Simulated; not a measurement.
# 10 H2O + 1 SH2 in a periodic box: molecular dynamics, part 2 of 3

The plan is to see how the packed molecules move, order and perhaps react. The start is relaxed first. Runs: 300 steps of 0.5 fs under a Langevin thermostat at 500 K; 320 steps of 0.5 fs under a Langevin thermostat and barostat at 500 K and 20 GPa. The molecules were packed at random to 0.988 g/cm³.

DFT LDA, plane waves, PAW, scalar-relativistic, no spin polarisation. The steps go on from the part before.

### 6 What the atoms did

The trajectory, every 12 steps (energies from step 0); msd is the mean square displacement from the start, the centre of mass held:

```
time (fs)  T (K)  potential energy change (meV/atom)  msd H (Å²)  msd S (Å²)  msd O (Å²)
      0.0    485                                 0.0       0.000       0.000       0.000
      6.0    390                                17.2       0.013       0.002       0.002
     12.0    367                                31.0       0.037       0.006       0.008
     18.0    342                                32.8       0.069       0.009       0.013
     24.0    283                                37.9       0.092       0.009       0.021
     30.0    389                                32.6       0.110       0.008       0.029
     36.0    407                                33.9       0.119       0.008       0.041
     42.0    401                                37.3       0.137       0.009       0.047
     48.0    381                                43.7       0.154       0.012       0.055
     54.0    445                                46.4       0.155       0.015       0.064
     60.0    516                                31.9       0.145       0.019       0.079
     66.0    376                                50.5       0.150       0.021       0.094
     72.0    418                                49.2       0.142       0.026       0.106
     78.0    579                                35.8       0.148       0.030       0.114
     84.0    533                                44.0       0.153       0.037       0.122
     90.0    535                                39.6       0.160       0.050       0.128
     96.0    561                                35.9       0.172       0.072       0.134
    102.0    600                                43.7       0.197       0.098       0.144
    108.0    555                                45.5       0.227       0.122       0.155
    114.0    523                                55.2       0.264       0.151       0.164
    120.0    624                                44.6       0.280       0.192       0.174
    126.0    631                                38.1       0.306       0.240       0.184
    132.0    606                                39.1       0.321       0.302       0.201
    138.0    539                                31.9       0.359       0.359       0.215
    144.0    412                                41.5       0.413       0.408       0.221
    150.0    383                                37.4       0.454       0.471       0.234
```

time (fs), T (K) and a bar:
```
      0.0        485 ################
      6.5        392 ########
     13.0        410 ##########
     19.5        342 ####
     26.0        303 
     32.5        408 #########
     39.0        377 #######
     45.5        425 ###########
     52.0        509 ###################
     58.5        542 ######################
     65.0        413 ##########
     71.5        415 ##########
     78.5        578 #########################
     85.0        508 ###################
     91.5        567 ########################
     98.0        493 #################
    104.5        537 #####################
    111.0        580 #########################
    117.5        557 #######################
    124.0        635 ##############################
    130.5        601 ###########################
    137.0        531 #####################
    143.5        421 ###########
    150.0        383 #######
```

Pair distribution over the second half of the run:

```
r (Å)  g H–H  g O–H  g O–O
 0.68   0.00   0.00   0.00
 0.84   0.00   1.64   0.00
 1.00   0.00  12.83   0.00
 1.16   0.00   1.73   0.00
 1.32   0.04   0.29   0.00
 1.48   0.95   0.78   0.00
 1.64   2.00   1.68   0.00
 1.80   0.72   1.04   0.00
 1.96   1.05   0.38   0.00
 2.12   1.20   0.13   0.00
 2.28   1.20   0.26   0.10
 2.44   1.22   0.33   1.18
 2.60   0.98   0.51   3.84
 2.76   0.84   0.95   2.39
 2.92   0.90   1.46   1.01
 3.08   1.03   1.41   0.73
 3.24   0.93   1.33   1.11
 3.40   0.87   1.36   0.83
```

First peaks of g(r) (not always the tallest), and, where a minimum follows, the mean number of second-named atoms round a first-named one up to the next minimum:

```
pair  peak (Å)  height  minimum (Å)  neighbours
 H–H      1.64     2.0         1.80         1.1
 O–H      1.00    12.8         1.24         2.0
 O–O      2.60     3.8         3.00         3.1
```

Maxima of the velocity power spectrum (cm⁻¹, relative height; resolution about 440 cm⁻¹): 440 (100), 1060 (36), 2220 (37), 2560 (28).

### 7 Positions and forces

Extended XYZ, with forces in eV/Å:

```xyz
33
Lattice="7.114 0.000 0.000 0.000 7.114 0.000 0.000 0.000 7.114" Properties=species:S:1:pos:R:3:forces:R:3 pbc="T T T" time_fs=50.0 T=488 dE=1.0642
O     5.080    1.118    5.318    1.056   -1.411   -1.249
H     6.013    1.220    5.743   -0.878    0.407   -0.301
H     5.239    0.578    4.455   -0.311    1.120    1.433
O     1.730    0.509    2.741    1.035   -0.118    0.325
H     2.156    0.769    1.855   -0.350    0.367    0.031
H     0.760    0.396    2.534   -0.358    0.115   -0.293
O     1.729    4.587   -0.337   -0.293    1.971    0.726
H     2.178    5.506   -0.560   -0.449   -1.516   -0.089
H     1.342    4.692    0.635    1.069   -0.590   -1.086
O     0.119    2.020    6.532    0.877   -0.247    0.953
H     0.920    1.566    6.962   -0.277    0.369   -0.448
H     0.412    2.963    6.623   -0.375   -0.259   -0.354
O     1.534    4.033    2.099   -0.576    0.485    0.734
H     0.974    4.070    2.921    0.012    0.328   -0.204
H     1.669    3.090    1.977    0.274   -0.834   -0.231
O     4.020    6.441    2.769    1.446    1.454   -0.766
H     3.075    6.794    2.706   -0.070   -0.972    0.774
H     4.324    5.686    3.278   -0.780   -0.544    0.391
O     2.571    1.323    0.458   -0.544   -0.564   -0.344
H     3.195    2.067    0.176    0.475    0.243    0.220
H     2.671    0.645   -0.289   -0.120    0.070    0.135
O     4.094    3.235    6.698    0.227   -0.200    1.061
H     4.225    2.760    5.878    0.572   -0.723   -1.114
H     3.219    3.649    6.632   -0.953    1.144   -0.063
O     2.970   -0.383    5.585   -0.320    0.172   -0.659
H     2.587   -0.230    4.640    0.977    0.116    1.633
H     3.928    0.008    5.680   -0.804   -0.093   -0.769
O     6.428    0.535    1.961   -0.371   -1.096    1.605
H     6.360    1.067    1.170   -0.478    0.707   -0.893
H     5.544    0.214    2.340    0.206    0.222   -0.960
S     6.708    5.150    4.472   -0.647   -0.003   -0.954
H     7.547    5.118    5.524    0.614   -0.179    0.767
H     7.387    6.145    3.851    0.117    0.060   -0.008
33
Lattice="7.114 0.000 0.000 0.000 7.114 0.000 0.000 0.000 7.114" Properties=species:S:1:pos:R:3:forces:R:3 pbc="T T T" time_fs=100.0 T=525 dE=1.4691
O     5.243    1.199    5.168    0.357   -0.323   -2.798
H     6.051    1.051    5.711    0.249    0.584    0.302
H     5.613    1.170    4.189   -0.882    0.001    2.129
O     1.868    0.310    2.632   -2.624   -0.281    1.427
H     2.263    0.678    1.820    0.353    0.796   -1.552
H     0.756    0.357    2.442    2.266   -0.436    0.651
O     1.803    4.657   -0.543   -1.141   -1.842    1.802
H     2.095    5.535   -0.757    0.723    1.720   -0.583
H     1.726    4.571    0.517    0.410    0.235   -1.284
O     0.216    2.076    6.501   -1.273    0.087   -0.288
H     0.799    1.877    7.249    1.408   -0.497    0.146
H     0.272    3.044    6.401   -0.003    0.056   -0.088
O     1.857    4.254    2.113   -0.609    1.708   -0.053
H     1.098    4.627    2.674    0.626    0.362   -0.095
H     1.595    3.353    2.173    0.078   -2.162   -0.081
O     4.199    6.492    2.764   -0.387   -1.223    0.176
H     3.215    6.775    2.766    0.440    0.217   -0.214
H     4.044    5.518    2.879    0.614    0.676   -0.147
O     2.470    1.235    0.347   -0.350   -1.655   -0.491
H     3.074    1.979    0.057    0.459    0.561   -0.031
H     2.569    0.559   -0.479   -0.329    1.151    0.968
O     3.942    3.116    6.690   -0.589    1.203   -1.985
H     4.435    2.818    5.876    0.078   -0.396    0.748
H     3.220    3.737    6.260    0.720   -0.688    1.383
O     2.879   -0.171    5.319    0.723    1.691   -2.436
H     2.470    0.217    4.396    0.551   -1.030    2.112
H     3.867    0.214    5.214   -1.340   -0.725    0.379
O     6.481    0.542    2.311   -1.358    0.635   -1.321
H     6.252    0.909    1.407    0.642    0.075    0.773
H     5.605    0.032    2.456   -0.062   -0.510    0.461
S     6.748    5.059    4.182    0.532    0.405    0.870
H     7.403    4.772    5.405   -0.012   -0.159   -0.580
H     7.339    6.291    4.319   -0.268   -0.233   -0.302
33
Lattice="7.114 0.000 0.000 0.000 7.114 0.000 0.000 0.000 7.114" Properties=species:S:1:pos:R:3:forces:R:3 pbc="T T T" time_fs=150.0 T=383 dE=1.2346
O     5.083    1.319    5.276   -1.075   -0.264   -2.700
H     5.940    1.539    5.683    1.516    0.441    0.594
H     5.247    1.329    4.250   -0.130   -0.046    2.058
O     1.718    0.088    2.568    0.649    0.999    0.276
H     2.040    0.785    1.898   -0.506   -0.932    0.031
H     0.713    0.201    2.591    0.089   -0.334   -0.183
O     1.856    4.987   -0.714    0.159    0.323   -1.467
H     2.143    5.899   -1.072   -0.020   -0.975   -0.074
H     2.062    4.939    0.222   -0.195   -0.013    1.606
O     0.167    2.228    6.361    1.171    0.691    0.661
H     1.115    1.771    6.524   -1.164    0.297    0.330
H     0.302    3.096    6.861   -0.323   -0.991   -0.833
O     1.879    4.277    1.849    0.232    0.524   -0.762
H     1.224    4.766    2.451    0.801   -1.171    0.070
H     2.236    3.386    2.041   -0.714    0.614    0.575
O     4.248    6.161    2.982    0.951   -0.039   -0.196
H     3.371    6.395    2.618   -0.827   -0.406    0.035
H     4.382    5.192    3.056   -0.390    0.319   -0.089
O     2.288    1.273    0.262    0.575   -0.056    0.419
H     2.970    2.072    0.156   -0.247   -0.044    0.118
H     2.723    0.559   -0.290   -0.782    0.450   -0.011
O     3.884    3.100    6.965    1.582   -1.765   -0.288
H     4.344    2.498    6.244   -0.586    1.150    0.526
H     3.319    3.762    6.548   -0.794    1.032   -0.849
O     2.738   -0.018    5.207    0.673    0.323   -0.127
H     2.270    0.271    4.375    0.171   -0.328   -0.189
H     3.713    0.222    5.123   -0.649   -0.198   -0.083
O     6.262    0.419    2.308   -0.406    0.427   -0.816
H     6.359    1.001    1.498   -0.355   -0.873    0.717
H     5.494   -0.287    2.220    0.554    1.075    0.401
S     6.709    4.768    3.799    0.139   -0.006    1.081
H     7.287    3.776    4.553   -0.075   -0.115   -0.167
H     6.742    5.526    4.959   -0.025   -0.111   -0.663
```

On run 1: Against a set 500 K the second half averages 532 K with a spread of 66 K (in equilibrium 33 atoms would scatter by about 71 K, over a far longer run). Over the second half H atoms stand 0.5 Å (root mean square) from where they began, and the farthest move is 1.5 Å.

### 8 Run 2

320 steps of 0.5 fs under a Langevin thermostat and barostat at 500 K and 20 GPa, starting from the last frame of an earlier run, with new velocities. H is given a mass of 2.014 u.

input.yaml

```yaml
accuracy: low
crystal:
  lattice:
    - [7.113787, 0.0, 0.0]
    - [0.0, 7.113787, 0.0]
    - [0.0, 0.0, 7.113787]
  atoms:
    - { symbol: O, position: [0.71450636, 0.18535837, 0.7416874] }
    - { symbol: H, position: [0.83494198, 0.21639633, 0.79891276] }
    - { symbol: H, position: [0.73764537, 0.1867829, 0.59741298] }
    - { symbol: O, position: [0.24148771, 0.01244641, 0.36104988] }
    - { symbol: H, position: [0.28682283, 0.11039584, 0.26684057] }
    - { symbol: H, position: [0.10028985, 0.02830031, 0.36426545] }
    - { symbol: O, position: [0.26087849, 0.70098744, -0.10035234] }
    - { symbol: H, position: [0.30126358, 0.82916661, -0.15075416] }
    - { symbol: H, position: [0.28985749, 0.69421089, 0.03122269] }
    - { symbol: O, position: [0.0234368, 0.31317433, 0.89413213] }
    - { symbol: H, position: [0.15680395, 0.24902319, 0.91706062] }
    - { symbol: H, position: [0.04239644, 0.43517976, 0.96445089] }
    - { symbol: O, position: [0.26409117, 0.60125232, 0.25992555] }
    - { symbol: H, position: [0.17206979, 0.66992988, 0.34449919] }
    - { symbol: H, position: [0.31434428, 0.47599412, 0.28686909] }
    - { symbol: O, position: [0.59720734, 0.86609025, 0.41918895] }
    - { symbol: H, position: [0.47382218, 0.8989681, 0.36799243] }
    - { symbol: H, position: [0.61595122, 0.72979972, 0.4295589] }
    - { symbol: O, position: [0.32160774, 0.1789373, 0.03688288] }
    - { symbol: H, position: [0.41749052, 0.29123002, 0.02192578] }
    - { symbol: H, position: [0.38282042, 0.07862431, -0.04073937] }
    - { symbol: O, position: [0.54597222, 0.43582204, 0.97906419] }
    - { symbol: H, position: [0.61065674, 0.35121377, 0.87778548] }
    - { symbol: H, position: [0.46657964, 0.52884543, 0.92046938] }
    - { symbol: O, position: [0.3848306, -0.00253143, 0.73201706] }
    - { symbol: H, position: [0.31908521, 0.03809466, 0.61494307] }
    - { symbol: H, position: [0.52199928, 0.03123972, 0.72013649] }
    - { symbol: O, position: [0.88021583, 0.05892809, 0.32437094] }
    - { symbol: H, position: [0.89390535, 0.14075881, 0.21057122] }
    - { symbol: H, position: [0.77234769, -0.04039862, 0.31212898] }
    - { symbol: S, position: [0.94307992, 0.67030637, 0.53403727] }
    - { symbol: H, position: [1.02434138, 0.53085055, 0.64009874] }
    - { symbol: H, position: [0.94769518, 0.77683917, 0.69713102] }
basis:
  ecutwfc: 420.0
kpoints:
  mp_grid: { grid: [1, 1, 1] }
hamiltonian:
  xc: lda
scf:
  occupations: { method: fermi_dirac, width: 0.02 }
  lower_state_search: "off"
md:
  timestep: 0.5
  n_steps: 320
  ensemble: npt_langevin
  temperature: 500.0
  initial_velocities: maxwell_boltzmann
  seed: 654793
  friction: 0.01
  pressure: 20.0
  fix_cell: [shape]
  masses: [{ species: H, mass: 2.014 }]
```

The run is started by

```
dft run input.yaml --threads 1 --pin off --max-ram 3072MiB --backend cpu --events-out ev --progress --plain --runs-dir out
```

Standard output (excerpt; [...] marks lines left out):

```text
Warning: md: disabling space-group detection — thermal motion breaks the input geometry's symmetry, so no spatial operation reduces the k-mesh or symmetrises the density; time reversal is kept, so that k and −k are solved as one point where they differ and the mesh holds both, and exact [...]
Warning: RAYON_NUM_THREADS=1 ignored (pool sized by the plan → 1); use --threads N
[...]
Pseudopotentials: kind: paw
Pseudopotential: O, paw, valence charge 6, recommended cutoff 420 eV (normal), O.paw
Pseudopotential: H, paw, valence charge 1, recommended cutoff 420 eV (normal), H.paw
[...]
md step    15: t =     7.50 fs  T =   474.7 K  F+E_penalty+E_count = -6768.33834527 eV  E_kin = 2.024789 eV  conserved = -6721.87951139 eV  P_inst = 1.8605 GPa  V = 349.7609 Å³  selection 1  (6 SCF iters)
[...]
md step    18: t =     9.00 fs  T =   426.2 K  F+E_penalty+E_count = -6768.07535116 eV  E_kin = 1.818089 eV  conserved = -6721.87561981 eV  P_inst = 1.8670 GPa  V = 345.5941 Å³  selection 1  (5 SCF iters)
md step    19: t =     9.50 fs  T =   443.3 K  F+E_penalty+E_count = -6768.08726702 eV  E_kin = 1.890723 eV  conserved = -6721.87654409 eV  P_inst = 1.7292 GPa  V = 344.0899 Å³  selection 1  (5 SCF iters)
```

### 9 More of the same log: dynamics from the last frame of the run before

The log, continued (excerpt; [...] marks lines left out):

```text
md step    20: t =    10.00 fs  T =   452.6 K  F+E_penalty+E_count = -6768.14124475 eV  E_kin = 1.930432 eV  conserved = -6721.87801567 eV  P_inst = 1.4937 GPa  V = 342.5251 Å³  selection 1  (8 SCF iters)
[...]
md step    33: t =    16.50 fs  T =   569.6 K  F+E_penalty+E_count = -6768.36137090 eV  E_kin = 2.429872 eV  conserved = -6721.87828020 eV  P_inst = 2.9780 GPa  V = 317.2547 Å³  selection 2  (5 SCF iters)
[...]
  conserved energy: peak-to-peak 1.329e-2 eV (4.029e-4 eV/atom) at the most on one of 13 selections of grids, which stood over 42.5 fs
  cell: V = 183.2673 Å³ at the end; means of 321 rows, the approach among them: V = 215.2617 Å³, P_inst = 20.2833 GPa
  mean static stress (GPa): xx 18.0376  yy 14.7782  zz 20.1351  yz -2.7526  xz -0.7153  xy 2.1052
  the result is of one more SCF, on plane waves selected at the last cell: its energy does not rank with the rows'
```

It took 12 min on 1 thread of Arm Neoverse N1, shared host; peak memory 0.46 GiB.

(Continued in part 3 of 3.)
